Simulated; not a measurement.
**Cl2H2NZn with multiplicity 2: a relaxation**

Aim: relax a first guess of the structure. Meant to form: Cl2–N4; to break: Zn1–Cl2. The start is a guess near the saddle point, from which both ends are pulled out.

Program: an electronic-structure code. Level of theory: UKS PBE0-D4/def2-SVP. These are calculated values, not measurements.

**1. The starting structure**

Bond lengths: Zn1–Cl2 2.490 Å, Zn1–Cl3 2.240 Å, Cl2–N4 2.030 Å, N4–H5 1.060 Å, N4–H6 1.060 Å. Angles: Zn1–Cl2–N4 180.0°, Cl2–Zn1–Cl3 180.0°, Cl2–N4–H5 120.0°, Cl2–N4–H6 120.0°, H5–N4–H6 120.0°.

Coordinates:

```xyz
6

Zn    0.0000    0.0000    0.0000
Cl    0.0000    0.0000    2.4900
Cl    0.0000    0.0000   -2.2400
N     0.0000    0.0000    4.5200
H    -0.4960   -0.7725    5.0500
H     0.4960    0.7725    5.0500
```

**2. A restrained relaxation towards end A**

Springs on the bonds that form and break draw the guess towards this end; the thresholds are loose.

input.yaml

```yaml
crystal:
  periodic: [false, false, false]
  atoms:
    - { symbol: Zn, position_ang: [0.0, 0.0, 0.0] }
    - { symbol: Cl, position_ang: [0.0, 0.0, 2.49] }
    - { symbol: Cl, position_ang: [0.0, 0.0, -2.24] }
    - { symbol: "N", position_ang: [0.0, 0.0, 4.52] }
    - { symbol: H, position_ang: [-0.496, -0.7725, 5.05] }
    - { symbol: H, position_ang: [0.496, 0.7725, 5.05] }
magnetization:
  spin_polarized: true
  initial_magnetization: 1
basis:
  gaussian: { orbitals: def2-SVP }
hamiltonian:
  xc: pbe0
  dispersion: d4
relax:
  f_tol: 0.15
  max_steps: 25
  restrain:
    - { distance: [1, 3], at: 2.93, k: 30.0 }
    - { distance: [0, 1], at: 2.24, k: 30.0 }
```

Run with:

```bash
$ dft run input.yaml --threads 4 --pin off --max-ram 5120MiB --backend cpu --events-out ev --progress --plain --runs-dir out
```

Output, cut to the lines that bear on the results:

```text
Warning: RAYON_NUM_THREADS=4 ignored (pool sized by the plan → 4); use --threads N
[...]
Functional definition: PBE0
[...]
924 factors; integrals over basis functions are off by at most 3.9e-4 eV
[...]
mean field -74953.41367493 eV, -2754.4871473051 hartree, gradient 3.4e-9 eV, S^2 0.765695; 2 other end points of the search recorded, 0 dependent functions left out
[...]
reference -74953.41371188 eV, -2754.4871486632 hartree; 37, 36 occupied and 54, 55 virtual orbitals, 924 factors
relax step   1: F+E_penalty+E_count = -74953.49948294 eV  Δ(F+E_penalty+E_count) = +0.000e0 eV  max|allowed force component| = 5.017e0 eV/Å  E_restraint = 13.08750000 eV  max|allowed force component, restraints' pulls added| = 3.952e1 eV/Å  Δτ_max = 0.0000 Å  (234 SCF iters, accepted)
[...]
relax step   3: F+E_penalty+E_count = -74954.86641932 eV  Δ(F+E_penalty+E_count) = -3.603e-1 eV  max|allowed force component| = 3.014e0 eV/Å  E_restraint = 1.14945394 eV  max|allowed force component, restraints' pulls added| = 6.232e0 eV/Å  Δτ_max = 0.1948 Å  (47 SCF iters, accepted)
[...]
relax step   5: F+E_penalty+E_count = -74955.45879694 eV  Δ(F+E_penalty+E_count) = -1.737e-3 eV  max|allowed force component| = 2.726e0 eV/Å  E_restraint = 0.05347005 eV  max|allowed force component, restraints' pulls added| = 2.507e0 eV/Å  Δτ_max = 0.1946 Å  (41 SCF iters, accepted)
[...]
relax step   9: F+E_penalty+E_count = -74955.68592721 eV  Δ(F+E_penalty+E_count) = -1.399e-2 eV  max|allowed force component| = 1.353e0 eV/Å  E_restraint = 0.03090015 eV  max|allowed force component, restraints' pulls added| = 4.449e-1 eV/Å  Δτ_max = 0.0955 Å  (36 SCF iters, accepted)
[...]
relax step  10: F+E_penalty+E_count = -74955.69313956 eV  Δ(F+E_penalty+E_count) = -7.212e-3 eV  max|allowed force component| = 1.391e0 eV/Å  E_restraint = 0.02665667 eV  max|allowed force component, restraints' pulls added| = 1.698e-2 eV/Å  Δτ_max = 0.0753 Å  (36 SCF iters, accepted)
  distance Cl 1 - N 3 = 2.9348 Å
  distance Zn 0 - Cl 1 = 2.1981 Å
925 factors; integrals over basis functions are off by at most 4.6e-4 eV
[...]
mean field -74955.60722975 eV, -2754.5677589579 hartree, gradient 1.5e-5 eV, S^2 0.753162; 1 other end points of the search recorded, 0 dependent functions left out
[...]
reference -74955.60726735 eV, -2754.5677603399 hartree; 37, 36 occupied and 54, 55 virtual orbitals, 925 factors
Total energy: -74955.69317716 eV, -2754.5709174670 hartree
Atom 0 at    -0.006173     0.003906    -0.053760 Å, force     0.030010    -0.019167     1.272965 eV/Å
Atom 1 at     0.046739    -0.029943     2.143459 Å, force    -0.047033     0.030161    -1.391474 eV/Å
Atom 2 at    -0.063087     0.040383    -2.148214 Å, force    -0.000698     0.000434     0.003204 eV/Å
Atom 3 at     0.370255    -0.237683     5.052954 Å, force     0.001374    -0.006475     0.147454 eV/Å
Atom 4 at    -0.605129    -0.559987     4.937269 Å, force     0.014460     0.003799    -0.015654 eV/Å
Atom 5 at     0.257396     0.783324     4.938291 Å, force     0.001887    -0.008752    -0.016495 eV/Å
Dipole moment:    -0.320261     0.205648    -0.194458 e Å
```

Wall time 11 s (4 threads of AMD EPYC 9R45 (Zen 5), shared host); peak memory 0.37 GiB.

Step by step:

```
step  energy from step 1 (eV)  largest force component (eV/Å)
   1                   0.0000                          5.0168
   2                  -1.0066                          3.2656
   3                  -1.3669                          3.0143
   4                  -1.9576                          1.9605
   5                  -1.9593                          2.7263
   6                  -2.1255                          1.5234
   7                  -2.1725                          1.4062
  8x                  -2.1232                          1.8432
   9                  -2.1864                          1.3527
  10                  -2.1937                          1.3915
```

Step 1 is the start. 1 step was tried and not accepted (marked x). Energies and forces in the table leave out the springs, which the log lists apart; the run stops on the force with the springs' pull added.

After: Bond lengths: Zn1–Cl2 2.198 Å, Zn1–Cl3 2.096 Å, N4–H5 1.034 Å, N4–H6 1.034 Å. Angles: Cl2–Zn1–Cl3 179.8°, H5–N4–H6 101.1°.

Pairs that crossed the distance rule for bonds on the way: moved apart Cl2–N4.

**3. Relaxing end A**

It starts where the restrained run ended.

input.yaml

```yaml
crystal:
  periodic: [false, false, false]
  atoms:
    - { symbol: Zn, position_ang: [-0.006173, 0.003906, -0.05376] }
    - { symbol: Cl, position_ang: [0.046739, -0.029943, 2.143459] }
    - { symbol: Cl, position_ang: [-0.063087, 0.040383, -2.148214] }
    - { symbol: "N", position_ang: [0.370255, -0.237683, 5.052954] }
    - { symbol: H, position_ang: [-0.605129, -0.559987, 4.937269] }
    - { symbol: H, position_ang: [0.257396, 0.783324, 4.938291] }
magnetization:
  spin_polarized: true
  initial_magnetization: 1
basis:
  gaussian: { orbitals: def2-SVP }
hamiltonian:
  xc: pbe0
  dispersion: d4
relax:
  f_tol: 0.03
  max_steps: 50
```

Run with:

```bash
$ dft run input.yaml --threads 4 --pin off --max-ram 5120MiB --backend cpu --events-out ev --progress --plain --runs-dir out
```

Output, cut to the lines that bear on the results:

```text
Warning: RAYON_NUM_THREADS=4 ignored (pool sized by the plan → 4); use --threads N
[...]
[... 1 set-up line as earlier in the session ...]
[...]
926 factors; integrals over basis functions are off by at most 5.1e-4 eV
[...]
mean field -74955.60723572 eV, -2754.5677591775 hartree, gradient 8.1e-5 eV, S^2 0.753162; 0 other end points of the search recorded, 0 dependent functions left out
[...]
reference -74955.60727334 eV, -2754.5677605597 hartree; 37, 36 occupied and 54, 55 virtual orbitals, 926 factors
relax step   1: F+E_penalty+E_count = -74955.69314553 eV  Δ(F+E_penalty+E_count) = +0.000e0 eV  max|allowed force component| = 1.391e0 eV/Å  Δτ_max = 0.0000 Å  (35 SCF iters, accepted)
[...]
relax step   5: F+E_penalty+E_count = -74955.79406033 eV  Δ(F+E_penalty+E_count) = -4.546e-3 eV  max|allowed force component| = 8.753e-2 eV/Å  Δτ_max = 0.1000 Å  (36 SCF iters, accepted)
[...]
926 factors; integrals over basis functions are off by at most 5.0e-4 eV
[...]
mean field -74955.72126726 eV, -2754.5719497591 hartree, gradient 1.1e-5 eV, S^2 0.753126; 1 other end points of the search recorded, 0 dependent functions left out
[...]
reference -74955.72130564 eV, -2754.5719511695 hartree; 37, 36 occupied and 54, 55 virtual orbitals, 926 factors
Total energy: -74955.80289124 eV, -2754.5749493850 hartree
Atom 0 at    -0.138114     0.088716    -0.038364 Å, force    -0.001304     0.000833    -0.010043 eV/Å
Atom 1 at    -0.538573     0.346108     2.008946 Å, force    -0.004769     0.003070     0.012892 eV/Å
Atom 2 at     0.241535    -0.155302    -2.083195 Å, force     0.003775    -0.002425     0.004119 eV/Å
Atom 3 at     0.276327    -0.177631     5.405590 Å, force     0.001611    -0.000968    -0.001547 eV/Å
Atom 4 at    -0.350609    -0.720474     4.788283 Å, force     0.001079     0.000904    -0.002735 eV/Å
Atom 5 at     0.509434     0.618583     4.788739 Å, force    -0.000392    -0.001413    -0.002687 eV/Å
Dipole moment:    -0.115164     0.074092    -0.468043 e Å
```

Run time: 14 s. Hardware: 4 threads of AMD EPYC 9R45 (Zen 5), shared host; peak memory 0.3 GiB.

Step by step:

```
step  energy from step 1 (eV)  largest force component (eV/Å)
   1                   0.0000                          1.3915
   2                  -0.0623                          0.9743
  3x                  -0.0498                          1.4212
   4                  -0.0964                          0.1471
   5                  -0.1009                          0.0875
  6x                  -0.0649                          1.5789
   7                  -0.1025                          0.0177
   8                  -0.1031                          0.3438
  9x                  -0.0958                          0.8773
  10                  -0.1065                          0.0152
  11                  -0.1067                          0.1268
  12                  -0.1070                          0.0345
  13                  -0.1071                          0.0088
  14                  -0.1073                          0.0463
  15                  -0.1075                          0.0610
  16                  -0.1079                          0.0827
  17                  -0.1081                          0.1356
  18                  -0.1088                          0.0784
  19                  -0.1097                          0.0129
```

Step 1 is the start. 3 steps were tried and not accepted (marked x).

After: Bond lengths: Zn1–Cl2 2.102 Å, Zn1–Cl3 2.094 Å, N4–H5 1.034 Å, N4–H6 1.034 Å. Angles: Cl2–Zn1–Cl3 179.4°, H5–N4–H6 100.7°.

**4. Summary of results**

| quantity | value |
| --- | --- |
| end A | 15 moves, 0.110 eV lower |

What this shows: The relaxation gains 0.11 eV in 15 moves, with Cl2 moving most (0.71 Å); the start's largest force component was 1.4 eV/Å.
